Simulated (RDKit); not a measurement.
# Si2H3SF2 (SMILES F[SiH]S[SiH2]F) at extended Hückel

Aim: the charge distribution of Si2H3SF2. The job is set up through a Python script.

The calculation is run with RDKit 2026.09.1.

## Step 1: The structure to begin with

The species is Si2H3SF2 (8 atoms), meant as a doublet with charge 0. As SMILES, `F[SiH]S[SiH2]F`. The shape is that of a GFN2-xTB optimisation. This is one conformer, not always the lowest.

Bond lengths: F1–Si2 1.623 Å, Si2–S3 2.158 Å, S3–Si4 2.141 Å, Si4–F5 1.608 Å, Si2–H6 1.447 Å, Si4–H7 1.443 Å, Si4–H8 1.446 Å. Angles: F1–Si2–S3 106.2°, Si2–S3–Si4 101.9°, S3–Si4–F5 107.5°, F1–Si2–H6 103.9°, S3–Si2–H6 107.4°, S3–Si4–H7 105.6°, S3–Si4–H8 111.7°, F5–Si4–H7 107.6°, F5–Si4–H8 105.2°, H7–Si4–H8 118.8°.

## Step 2: Energy and one-electron properties at extended Hückel

Contents of mol.xyz:

```xyz
8

F      0.806320     0.723560    -1.941310
Si    -0.380850     1.469010    -1.123120
S     -1.369810    -0.062240     0.031390
Si     0.268520    -0.948510     1.087420
F      1.116650     0.245220     1.751410
H     -1.300950     1.893220    -2.155720
H     -0.327470    -1.708030     2.160220
H      1.187600    -1.612250     0.189710
```

Contents of ff.py:

```python
# eht eht with RDKit
import json
import numpy as np
from rdkit import Chem
from rdkit.Chem import AllChem
from rdkit.Chem import rdDetermineBonds
from rdkit.Chem import rdEHTTools

m = Chem.MolFromXYZFile("mol.xyz")
symbols = [a.GetSymbol() for a in m.GetAtoms()]
start = m.GetConformer().GetPositions().copy()

ok, res = rdEHTTools.RunMol(m, keepOverlapAndHamiltonianMatrices=True)
if not ok:
    raise RuntimeError("the extended Hueckel run failed")
eps = np.array(res.GetOrbitalEnergies())
nel = res.numElectrons
homo = (nel + 1) // 2 - 1
print(f"{res.numOrbitals} orbitals, {nel} valence electrons, sum of one-electron energies {res.totalEnergy:.4f} eV")
for i in range(max(0, homo - 5), min(len(eps), homo + 4)):
    print(f"{i + 1:4d} {eps[i]:10.4f} eV", "(HOMO)" if i == homo else "(LUMO)" if i == homo + 1 else "")
q = np.array(res.GetAtomicCharges())
print("Mulliken charges:", " ".join(f"{a}{i + 1}={c:+.3f}" for i, (a, c) in enumerate(zip(symbols, q))))
op = res.GetReducedOverlapPopulationMatrix()
pairs = [(k, i, op[i * (i + 1) // 2 + k]) for i in range(len(symbols)) for k in range(i) if abs(op[i * (i + 1) // 2 + k]) > 0.1]
print("reduced overlap populations above 0.1")
for k, i, p in pairs:
    print(f"  {symbols[k]}{k + 1}-{symbols[i]}{i + 1} {p:7.3f}")
json.dump(dict(symbols=symbols, start=start.tolist(), energy=res.totalEnergy * 23.060548, homo=eps[homo], lumo=eps[homo + 1] if homo + 1 < len(eps) else None, orbital_energies=eps.round(4).tolist(), charges_mulliken=q.tolist(), bond_orders=[[k + 1, i + 1, round(p, 4)] for k, i, p in pairs], nel=nel), open("results.json", "w"))
```

The run is started by

```console
$ python ff.py
```

The program printed:

```text
23 orbitals, 31 valence electrons, sum of one-electron energies -609.9283 eV
  11   -16.6872 eV
  12   -14.9820 eV
  13   -12.6094 eV
  14   -12.0647 eV
  15   -11.1526 eV
  16    -8.9935 eV (HOMO)
  17     3.0135 eV (LUMO)
  18     5.9624 eV
  19     8.2552 eV
Mulliken charges: F1=-0.704 Si2=+0.886 S3=-0.259 Si4=+1.426 F5=-0.706 H6=-0.193 H7=-0.225 H8=-0.225
reduced overlap populations above 0.1
  F1-Si2   0.366
  Si2-S3   0.736
  S3-Si4   0.706
  Si4-F5   0.398
  Si2-H6   0.736
  Si4-H7   0.744
  Si4-H8   0.739
```

Wall time 0.16 s (1 thread of Arm Neoverse V2, shared host).

Atomic charges (e):

```
atom  Mulliken
  F1    -0.704
 Si2    +0.886
  S3    -0.259
 Si4    +1.426
  F5    -0.706
  H6    -0.193
  H7    -0.225
  H8    -0.225
```

## Step 3: Outcome

Level: extended Hückel.

```
                             quantity         value
              sum of orbital energies  -22.41445 Eh
HOMO energy (as the program lists it)      -8.99 eV
LUMO energy (as the program lists it)       3.01 eV
```
